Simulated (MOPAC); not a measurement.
# CHClInNO (SMILES O=C=[N][InH][Cl]): PM6-DH+

Aim: the vertical ionisation energy of CHClInNO at PM6-DH+, from 2 runs. 

The calculation is run with MOPAC 23.2.5.

3 further runs of the same task are left out: 1 that didn't finish, 2 set aside as unsound or not needed.

### 1 The system as given

The species is CHClInNO (6 atoms), meant as a singlet with charge 0. SMILES: `O=C=[N][InH][Cl]`. Geometry: optimised at PM6-DH+. This is one conformer, not always the lowest.

Bond lengths: O1–C2 1.178 Å, C2–N3 1.220 Å, N3–In4 2.104 Å, In4–Cl5 2.351 Å, In4–H6 1.842 Å. Angles: O1–C2–N3 170.2°, C2–N3–In4 139.8°, N3–In4–Cl5 105.6°, N3–In4–H6 126.0°, Cl5–In4–H6 128.4°.

### 2 The harmonic vibrations at PM6-DH+

run.mop reads:

```
PM6-DH+ SINGLET FORCE THERMO(298,398,100) AUX(PRECISION=6) T=10M THREADS=1
CHClInNO, PM6-DH+

O      1.678322 1    -2.417591 1     0.107928 1
C      0.949602 1    -1.515543 1     0.314987 1
N      0.175523 1    -0.664046 1     0.719029 1
In    -0.780793 1     1.086339 1     0.050486 1
Cl    -0.113931 1     1.355306 1    -2.187565 1
H     -1.902954 1     2.155678 1     1.046281 1
```

Run with:

```
$ mopac run.mop
```

run.out:

```text
MOPAC v23.2.5
PM6-DH+ CALCULATION RESULTS

 *  PM6-DH+    - CORRECT DISPERSION AND HYDROGEN BOND TERMS USING PM6-DH+
 *  SINGLET    - SPIN STATE DEFINED AS A SINGLET
 *  FORCE      - FORCE CALCULATION SPECIFIED
 *  THREADS=1  - MULTI-THREADING NOT USED
 *  AUX        - OUTPUT AUXILIARY INFORMATION
 *  THERMO     - THERMODYNAMIC QUANTITIES TO BE CALCULATED
PM6-DH+ SINGLET FORCE THERMO(298,398,100) AUX(PRECISION=6) T=10M THREADS=1
 CHClInNO, PM6-DH+

   ATOM   CHEMICAL          X               Y               Z
  NUMBER   SYMBOL      (ANGSTROMS)     (ANGSTROMS)     (ANGSTROMS)

     1       O          1.67832200  *  -2.41759100  *   0.10792800  *
     2       C          0.94960200  *  -1.51554300  *   0.31498700  *
     3       N          0.17552300  *  -0.66404600  *   0.71902900  *
     4      In         -0.78079300  *   1.08633900  *   0.05048600  *
     5      Cl         -0.11393100  *   1.35530600  *  -2.18756500  *
     6       H         -1.90295400  *   2.15567800  *   1.04628100  *

          CARTESIAN COORDINATES

    NO.       ATOM           X           Y           Z

     1         O          1.6783     -2.4176      0.1079
     2         C          0.9496     -1.5155      0.3150
     3         N          0.1755     -0.6640      0.7190
     4        In         -0.7808      1.0863      0.0505
     5        Cl         -0.1139      1.3553     -2.1876
     6         H         -1.9030      2.1557      1.0463

 "Third-Generation Hydrogen-Bonding Corrections for Semiempirical QM Methods and Force Fields"

           Empirical Formula: C H N O In Cl  =     6 atoms

      MOLECULAR POINT GROUP   :   Cs

 SINGLET STATE CALCULATION

      RHF CALCULATION, NO. OF DOUBLY OCCUPIED LEVELS = 13

          *********************************************
          *                                           *
          *                 WARNING                   *
          *                                           *
          *********************************************

          Dispersion parameters missing for Indium

          *********************************************
          *                                           *
          *              END OF WARNING               *
          *                                           *
          *********************************************

          HEAT OF FORMATION =     -20.219908 KCALS/MOLE

          CARTESIAN COORDINATE DERIVATIVES

   NUMBER  ATOM         X            Y            Z

     1       O      0.075575    -0.059485     0.042664
     2       C      0.116338     0.108332    -0.003525
     3       N     -0.202766    -0.035824    -0.090012
     4      In      0.037710     0.004007     0.087881
     5      Cl     -0.013939    -0.005245    -0.029631
     6       H     -0.012915    -0.011771    -0.007377

 DIPOLE           X         Y         Z       TOTAL
 POINT-CHG.     7.449     1.595     0.143     7.619
 HYBRID        -2.298    -0.611    -0.039     2.378
 SUM            5.151     0.984     0.105     5.245

          GRADIENT NORM =   0.31221

          MOLECULAR WEIGHT =  193.30

          ROTATIONAL CONSTANTS IN CM(-1)

          A =    0.10619526   B =    0.04306514   C =    0.03064039

           PRINCIPAL MOMENTS OF INERTIA IN UNITS OF 10**(-40)*GRAM-CM**2

          A =      263.5970   B =      650.0096   C =      913.5900

          ORIENTATION OF MOLECULE IN FORCE CALCULATION

    NO.       ATOM         X         Y         Z

     1          O      -3.4271    1.0689   -0.0002
     2          C      -2.2491    1.0689   -0.0002
     3          N      -1.0472    1.2759   -0.0002
     4         In       0.7673    0.2116    0.0118
     5         Cl       0.1674   -2.0607   -0.0394
     6          H       2.4554    0.9485    0.0517

    FIRST DERIVATIVES WILL BE USED IN THE CALCULATION OF SECOND DERIVATIVES

          ESTIMATED TIME TO COMPLETE CALCULATION =        0.28 SECONDS

    FOR POINT-GROUP Cs   THERE ARE   2 UNIQUE SYMMETRY FUNCTIONS.

 STEP:   1 TIME =     0.00 SECS, INTEGRAL =      0.00 TIME LEFT:    599.99
 STEP:   2 TIME =     0.00 SECS, INTEGRAL =      0.01 TIME LEFT:    599.98
 STEP:   3 TIME =     0.00 SECS, INTEGRAL =      0.01 TIME LEFT:    599.98
 STEP:   4 TIME =     0.00 SECS, INTEGRAL =      0.02 TIME LEFT:    599.98
 STEP:   5 TIME =     0.00 SECS, INTEGRAL =      0.02 TIME LEFT:    599.97
 STEP:   6 TIME =     0.00 SECS, INTEGRAL =      0.02 TIME LEFT:    599.97
 STEP:   7 TIME =     0.00 SECS, INTEGRAL =      0.03 TIME LEFT:    599.96
 STEP:   8 TIME =     0.00 SECS, INTEGRAL =      0.03 TIME LEFT:    599.96
 STEP:   9 TIME =     0.00 SECS, INTEGRAL =      0.04 TIME LEFT:    599.96
 STEP:  10 TIME =     0.00 SECS, INTEGRAL =      0.04 TIME LEFT:    599.95
 STEP:  11 TIME =     0.00 SECS, INTEGRAL =      0.04 TIME LEFT:    599.95
 STEP:  12 TIME =     0.00 SECS, INTEGRAL =      0.05 TIME LEFT:    599.95
 STEP:  13 TIME =     0.00 SECS, INTEGRAL =      0.05 TIME LEFT:    599.94
 STEP:  14 TIME =     0.00 SECS, INTEGRAL =      0.05 TIME LEFT:    599.94
 STEP:  15 TIME =     0.00 SECS, INTEGRAL =      0.05 TIME LEFT:    599.94
 STEP:  16 TIME =     0.00 SECS, INTEGRAL =      0.05 TIME LEFT:    599.94
 STEP:  17 TIME =     0.00 SECS, INTEGRAL =      0.06 TIME LEFT:    599.93
 STEP:  18 TIME =     0.00 SECS, INTEGRAL =      0.06 TIME LEFT:    599.93

(To convert to Hartree/Bohr^2, multiply by (10^(-21) x N x a0^2)/(4.184 x 627.51) =  0.0642)

           FORCE MATRIX IN MILLIDYNES/ANGSTROM

                  O  1       C  2       N  3      In  4      Cl  5       H  6
 ------------------------------------------------------------------------------
     O    1  15.180496
     C    2  13.192904  26.036479
     N    3   2.289546  12.241570  16.692708
    In    4   0.267246   0.739206   3.202490   7.817950
    Cl    5   0.074249   0.188410   0.203739   2.934466   3.012535
     H    6   0.028546   0.042810   0.095268   3.805593   0.072530   3.757198

          HEAT OF FORMATION =     -20.219908 KCALS/MOLE

          ZERO POINT ENERGY      13.290 KCAL/MOL

           NORMAL COORDINATE ANALYSIS (Total motion = 1 Angstrom)

   Root No.       1         2         3         4         5         6         7         8

                 1 A'      1 A"      2 A'      2 A"      3 A'      4 A'      5 A'      3 A"

                  59.7      67.1     154.4     371.6     430.8     432.7     449.9     486.3

           1   -0.0788    0.0015    0.1375    0.0000   -0.0154    0.0074   -0.1443    0.0018
           2    0.3097    0.0035   -0.1443    0.0000   -0.0251   -0.0185   -0.0940    0.0042
           3    0.0054   -0.1825   -0.0014   -0.0022   -0.0006   -0.0002   -0.0031   -0.2239
           4   -0.0769   -0.0004    0.1313   -0.0001   -0.0126    0.0093   -0.1263   -0.0045
           5    0.1277   -0.0008    0.0989   -0.0002    0.0611    0.0417    0.2265   -0.0104
           6    0.0020    0.0442    0.0029    0.0086    0.0011    0.0009    0.0031    0.5473
           7   -0.0536   -0.0030    0.1106   -0.0003   -0.0076    0.0110   -0.0919    0.0015
           8   -0.0474   -0.0069    0.3012   -0.0008    0.0284    0.0000    0.0969    0.0035
           9   -0.0011    0.3637    0.0062    0.0407    0.0005    0.0000    0.0008   -0.1847
          10   -0.0474    0.0003   -0.0682    0.0002    0.0168   -0.0089    0.0403    0.0000
          11   -0.0225    0.0006   -0.0107    0.0004    0.0161   -0.0500   -0.0241    0.0001
          12   -0.0008   -0.0326   -0.0010   -0.0187    0.0005   -0.0011   -0.0002   -0.0032
          13    0.2391   -0.0003    0.0706   -0.0001   -0.0320    0.0272    0.0089    0.0000
          14   -0.0945   -0.0007   -0.0481   -0.0003   -0.0928    0.1375    0.0148    0.0000
          15   -0.0003    0.0387    0.0007    0.0167   -0.0021    0.0030    0.0008   -0.0020
          16   -0.1046    0.0028   -0.0048   -0.0075   -0.2818   -0.3223    0.1752   -0.0003
          17    0.1076    0.0064   -0.1606   -0.0173    0.7027    0.6609   -0.3265   -0.0007
          18    0.0014   -0.3380   -0.0041    0.9130    0.0111    0.0097   -0.0051    0.0386

   Root No.       9        10        11        12

                 6 A'      7 A'      8 A'      9 A'

                 609.1    1448.8    2260.3    2525.9

           1   -0.0846   -0.3986   -0.1956    0.0011
           2    0.1107   -0.0036    0.0027    0.0000
           3    0.0012   -0.0018   -0.0017   -0.0001
           4   -0.0711    0.0566    0.5315   -0.0032
           5   -0.3238   -0.0642    0.0266   -0.0004
           6   -0.0070    0.0002    0.0048   -0.0001
           7   -0.1104    0.4809   -0.2351    0.0025
           8    0.3220    0.0119   -0.0169    0.0001
           9    0.0049    0.0044   -0.0023    0.0000
          10    0.0324   -0.0089    0.0001   -0.0081
          11   -0.0234    0.0053   -0.0007   -0.0035
          12   -0.0002   -0.0004    0.0000   -0.0001
          13    0.0021    0.0001   -0.0001    0.0001
          14    0.0044    0.0010   -0.0014    0.0003
          15    0.0006    0.0005   -0.0001   -0.0001
          16   -0.0377   -0.0203    0.0343    0.9014
          17    0.1387    0.0111    0.0025    0.3944
          18    0.0020   -0.0015    0.0005    0.0151

           MASS-WEIGHTED COORDINATE ANALYSIS (NORMAL COORDINATES)

   Root No.       1         2         3         4         5         6         7         8

                 1 A'      1 A"      2 A'      2 A"      3 A'      4 A'      5 A'      3 A"

                  59.7      67.1     154.4     371.6     430.8     432.7     449.9     486.3

           1   -0.1460    0.0037    0.3058    0.0001   -0.0598    0.0235   -0.4151    0.0033
           2    0.5742    0.0084   -0.3210    0.0002   -0.0977   -0.0590   -0.2702    0.0077
           3    0.0101   -0.4442   -0.0031   -0.0091   -0.0024   -0.0006   -0.0090   -0.4053
           4   -0.1234   -0.0008    0.2530   -0.0003   -0.0426    0.0258   -0.3147   -0.0071
           5    0.2051   -0.0018    0.1906   -0.0006    0.2063    0.1155    0.5644   -0.0163
           6    0.0032    0.0933    0.0056    0.0310    0.0036    0.0025    0.0076    0.8584
           7   -0.0930   -0.0068    0.2302   -0.0013   -0.0277    0.0329   -0.2472    0.0026
           8   -0.0822   -0.0157    0.6268   -0.0030    0.1036    0.0001    0.2608    0.0059
           9   -0.0018    0.8283    0.0129    0.1592    0.0019    0.0001    0.0022   -0.3128
          10   -0.2352    0.0017   -0.4060    0.0017    0.1748   -0.0763    0.3101    0.0001
          11   -0.1117    0.0040   -0.0638    0.0040    0.1683   -0.4282   -0.1859    0.0003
          12   -0.0038   -0.2123   -0.0062   -0.2097    0.0048   -0.0092   -0.0015   -0.0157
          13    0.6599   -0.0011    0.2337   -0.0009   -0.1856    0.1294    0.0380    0.0000
          14   -0.2608   -0.0027   -0.1593   -0.0020   -0.5382    0.6536    0.0634    0.0001
          15   -0.0009    0.1404    0.0023    0.1038   -0.0122    0.0141    0.0036   -0.0054
          16   -0.0487    0.0017   -0.0027   -0.0079   -0.2755   -0.2583    0.1264   -0.0001
          17    0.0501    0.0039   -0.0896   -0.0182    0.6869    0.5298   -0.2357   -0.0003
          18    0.0007   -0.2065   -0.0023    0.9583    0.0108    0.0078   -0.0036    0.0175

   Root No.       9        10        11        12

                 6 A'      7 A'      8 A'      9 A'

                 609.1    1448.8    2260.3    2525.9

           1   -0.1820   -0.6572   -0.3573    0.0044
           2    0.2381   -0.0059    0.0050    0.0001
           3    0.0025   -0.0029   -0.0031   -0.0004
           4   -0.1325    0.0808    0.8414   -0.0113
           5   -0.6034   -0.0917    0.0421   -0.0015
           6   -0.0130    0.0003    0.0076   -0.0003
           7   -0.2221    0.7420   -0.4018    0.0094
           8    0.6479    0.0183   -0.0288    0.0003
           9    0.0098    0.0069   -0.0039    0.0001
          10    0.1864   -0.0393    0.0003   -0.0871
          11   -0.1349    0.0236   -0.0033   -0.0380
          12   -0.0014   -0.0020    0.0002   -0.0010
          13    0.0069    0.0003   -0.0003    0.0008
          14    0.0142    0.0026   -0.0039    0.0017
          15    0.0020    0.0011   -0.0003   -0.0004
          16   -0.0204   -0.0084    0.0157    0.9118
          17    0.0749    0.0046    0.0011    0.3989
          18    0.0011   -0.0006    0.0002    0.0152

          DESCRIPTION OF VIBRATIONS

 VIBRATION          1    1A'         ATOM PAIR     ENERGY CONTRIBUTION    RADIAL
 FREQUENCY            59.65         C 2 -- In4         +37.0% (417.7%)      0.4%
 TRANSITION DIPOLE   0.4251         C 2 -- N 3         +29.3% (371.6%)      0.4%
 TRAVEL (Ang.)       0.3131         N 3 -- In4         +14.3% (259.2%)     55.0%
 REDUCED MASS       11.5296         O 1 -- C 2         +12.2% (239.9%)      0.4%
 EFFECTIVE MASS    171.7107
 FORCE CONSTANT      0.0242

 VIBRATION          2    1A"         ATOM PAIR     ENERGY CONTRIBUTION    RADIAL
 FREQUENCY            67.14         N 3 -- In4         +39.3% (221.9%)      0.0%
 TRANSITION DIPOLE   0.9325         O 1 -- C 2         +28.7% (189.7%)      0.0%
 TRAVEL (Ang.)       0.3666         C 2 -- N 3         +21.8% (165.1%)      0.0%
 REDUCED MASS        7.4728         In4 -- H 6          +5.8% ( 85.6%)      0.0%
 EFFECTIVE MASS     40.3424
 FORCE CONSTANT      0.0198

 VIBRATION          3    2A'         ATOM PAIR     ENERGY CONTRIBUTION    RADIAL
 FREQUENCY           154.45         C 2 -- In4         +33.5% (342.9%)     63.8%
 TRANSITION DIPOLE   1.7516         N 3 -- In4         +23.3% (285.8%)      4.5%
 TRAVEL (Ang.)       0.2492         O 1 -- C 2         +20.9% (270.9%)      1.1%
 REDUCED MASS        7.0307         C 2 -- N 3         +19.4% (261.1%)      1.4%
 EFFECTIVE MASS     75.8764
 FORCE CONSTANT      0.0988

 VIBRATION          4    2A"         ATOM PAIR     ENERGY CONTRIBUTION    RADIAL
 FREQUENCY           371.64         In4 -- H 6         +97.9% ( 96.4%)      0.0%
 TRANSITION DIPOLE   0.3037         N 3 -- In4          +1.0% (  9.7%)      0.0%
 TRAVEL (Ang.)       0.4087         C 2 -- In4          +0.4% (  6.0%)      0.0%
 REDUCED MASS        1.0863         In4 -- Cl5          +0.3% (  5.6%)      0.0%
 EFFECTIVE MASS      2.4415
 FORCE CONSTANT      0.0884

 VIBRATION          5    3A'         ATOM PAIR     ENERGY CONTRIBUTION    RADIAL
 FREQUENCY           430.76         In4 -- H 6         +43.8% ( 73.3%)      8.9%
 TRANSITION DIPOLE   0.3046         In4 -- Cl5         +31.1% ( 61.7%)     95.5%
 TRAVEL (Ang.)       0.1874         C 2 -- In4          +8.8% ( 32.9%)     98.9%
 REDUCED MASS        4.4568         O 1 -- C 2          +6.5% ( 28.1%)      0.3%
 EFFECTIVE MASS     20.2774
 FORCE CONSTANT      0.4872

 VIBRATION          6    4A'         ATOM PAIR     ENERGY CONTRIBUTION    RADIAL
 FREQUENCY           432.69         In4 -- Cl5         +49.0% ( 80.6%)     99.5%
 TRANSITION DIPOLE   1.0103         In4 -- H 6         +32.9% ( 66.1%)      4.9%
 TRAVEL (Ang.)       0.1178         C 2 -- In4          +7.8% ( 32.1%)      0.8%
 REDUCED MASS       11.2284         N 3 -- In4          +5.6% ( 27.4%)      7.7%
 EFFECTIVE MASS     35.5576
 FORCE CONSTANT      1.2386

 VIBRATION          7    5A'         ATOM PAIR     ENERGY CONTRIBUTION    RADIAL
 FREQUENCY           449.85         C 2 -- In4         +33.9% (140.7%)     68.1%
 TRANSITION DIPOLE   1.1749         C 2 -- N 3         +27.1% (125.7%)      0.2%
 TRAVEL (Ang.)       0.1688         O 1 -- C 2         +21.5% (111.9%)      1.4%
 REDUCED MASS        5.2616         N 3 -- In4         +15.0% ( 93.4%)     97.9%
 EFFECTIVE MASS     23.1589
 FORCE CONSTANT      0.6273

 VIBRATION          8    3A"         ATOM PAIR     ENERGY CONTRIBUTION    RADIAL
 FREQUENCY           486.33         O 1 -- C 2         +39.4% ( 90.2%)      0.0%
 TRANSITION DIPOLE   2.3162         C 2 -- N 3         +33.7% ( 83.6%)      0.0%
 TRAVEL (Ang.)       0.1398         C 2 -- In4         +26.3% ( 73.8%)      0.0%
 REDUCED MASS        7.0931         N 3 -- In4          +0.6% ( 11.0%)      0.0%
 EFFECTIVE MASS     12.8294
 FORCE CONSTANT      0.9884

 VIBRATION          9    6A'         ATOM PAIR     ENERGY CONTRIBUTION    RADIAL
 FREQUENCY           609.07         C 2 -- N 3         +35.4% ( 92.8%)      1.0%
 TRANSITION DIPOLE   2.5890         N 3 -- In4         +22.9% ( 74.6%)     71.8%
 TRAVEL (Ang.)       0.1447         O 1 -- C 2         +20.7% ( 71.0%)      0.3%
 REDUCED MASS        5.2853         C 2 -- In4         +20.0% ( 69.9%)      9.9%
 EFFECTIVE MASS     16.7032
 FORCE CONSTANT      1.1552

 VIBRATION         10    7A'         ATOM PAIR     ENERGY CONTRIBUTION    RADIAL
 FREQUENCY          1448.81         N 3 -- In4         +37.1% ( 73.0%)     75.0%
 TRANSITION DIPOLE   2.4395         C 2 -- N 3         +32.3% ( 68.1%)    100.0%
 TRAVEL (Ang.)       0.0802         O 1 -- C 2         +29.7% ( 65.3%)     98.7%
 REDUCED MASS        7.2392         C 2 -- In4          +0.8% ( 10.7%)     78.0%
 EFFECTIVE MASS     14.9394
 FORCE CONSTANT      8.9528

 VIBRATION         11    8A'         ATOM PAIR     ENERGY CONTRIBUTION    RADIAL
 FREQUENCY          2260.35         C 2 -- N 3         +37.4% ( 88.6%)     98.7%
 TRANSITION DIPOLE  11.7587         O 1 -- C 2         +35.2% ( 86.0%)     99.9%
 TRAVEL (Ang.)       0.0668         C 2 -- In4         +24.3% ( 71.4%)     89.4%
 REDUCED MASS        6.6797         N 3 -- In4          +3.0% ( 25.3%)     68.7%
 EFFECTIVE MASS     12.8079
 FORCE CONSTANT     20.1075

 VIBRATION         12    9A'         ATOM PAIR     ENERGY CONTRIBUTION    RADIAL
 FREQUENCY          2525.94         In4 -- H 6         +99.9% (100.0%)    100.0%
 TRANSITION DIPOLE   0.8941
 TRAVEL (Ang.)       0.1635
 REDUCED MASS        0.9987
 EFFECTIVE MASS      1.2000
 FORCE CONSTANT      3.7542

      SYMMETRY NUMBER FOR POINT-GROUP Cs  =  1

          SYSTEM IS A GROUND STATE

 CHClInNO, PM6-DH+

          MOLECULE IS NOT LINEAR

          THERE ARE 12 GENUINE VIBRATIONS IN THIS SYSTEM
          THIS THERMODYNAMICS CALCULATION IS LIMITED TO
          MOLECULES WHICH HAVE NO INTERNAL ROTATIONS

                    CALCULATED THERMODYNAMIC PROPERTIES
                                          *
   TEMP. (K)   PARTITION FUNCTION   H.O.F.    ENTHALPY  HEAT CAPACITY ENTROPY
                                   KCAL/MOL   CAL/MOLE    CAL/K/MOL  CAL/K/MOL

 298.00  VIB.     0.5665D+02                  2386.9130    13.9199    16.0318
         ROT.     0.4463D+06                   888.2803     2.9808    28.8319
         INT.     0.2528D+08                  3275.1933    16.9007    44.8638
         TRA.     0.2598D+28                  1480.4672     4.9680    41.6803
         TOT.                      -20.220    4755.6605    21.8687    86.5441

 298.00  VIB.     0.5665D+02                  2386.9130    13.9199    16.0318
         ROT.     0.4463D+06                   888.2803     2.9808    28.8319
         INT.     0.2528D+08                  3275.1933    16.9007    44.8638
         TRA.     0.2598D+28                  1480.4672     4.9680    41.6803
         TOT.                      -20.220    4755.6605    21.8687    86.5441

 398.00  VIB.     0.2062D+03                  3875.1939    15.7066    20.3259
         ROT.     0.6889D+06                  1186.3609     2.9808    29.6945
         INT.     0.1420D+09                  5061.5548    18.6874    50.0203
         TRA.     0.4010D+28                  1977.2682     4.9680    43.1179
         TOT.                      -17.937    7038.8231    23.6554    93.1382

   *: NOTE: HEATS OF FORMATION ARE RELATIVE TO THE
            ELEMENTS IN THEIR STANDARD STATE AT 298K
              (=  Standard Enthalpy of Formation).

            Hvib:  Zero-point energy is not included.
                   frequencies of less than zero cm-1 are not included.
            Hrot = (3/2)RT
            Htra = (3/2)RT + pV = (5/2)RT

            Heat capacity is Cp, not Cv

           FORCE CONSTANT IN CARTESIAN COORDINATES (Millidynes/A)

    ATOM   CHEMICAL       X               Y               Z
   NUMBER   SYMBOL  FORCE CONSTANT  FORCE CONSTANT  FORCE CONSTANT

      1       O       15.168028        0.396124        0.375914
      2       C       25.899129        1.681707        1.237150
      3       N       16.617117        1.534110        0.247452
      4      In        6.420733        4.321990        0.427543
      5      Cl        0.265969        2.832003        0.034361
      6       H        3.168565        0.694260        0.076436

 *                    *
 * JOB ENDED NORMALLY *
 *                    *

 TOTAL JOB TIME:             0.09 SECONDS

 == MOPAC DONE ==
```

Wall time 0.12 s (1 thread of Arm Neoverse V2, shared host).

(Part 1 of 2 ends here.)
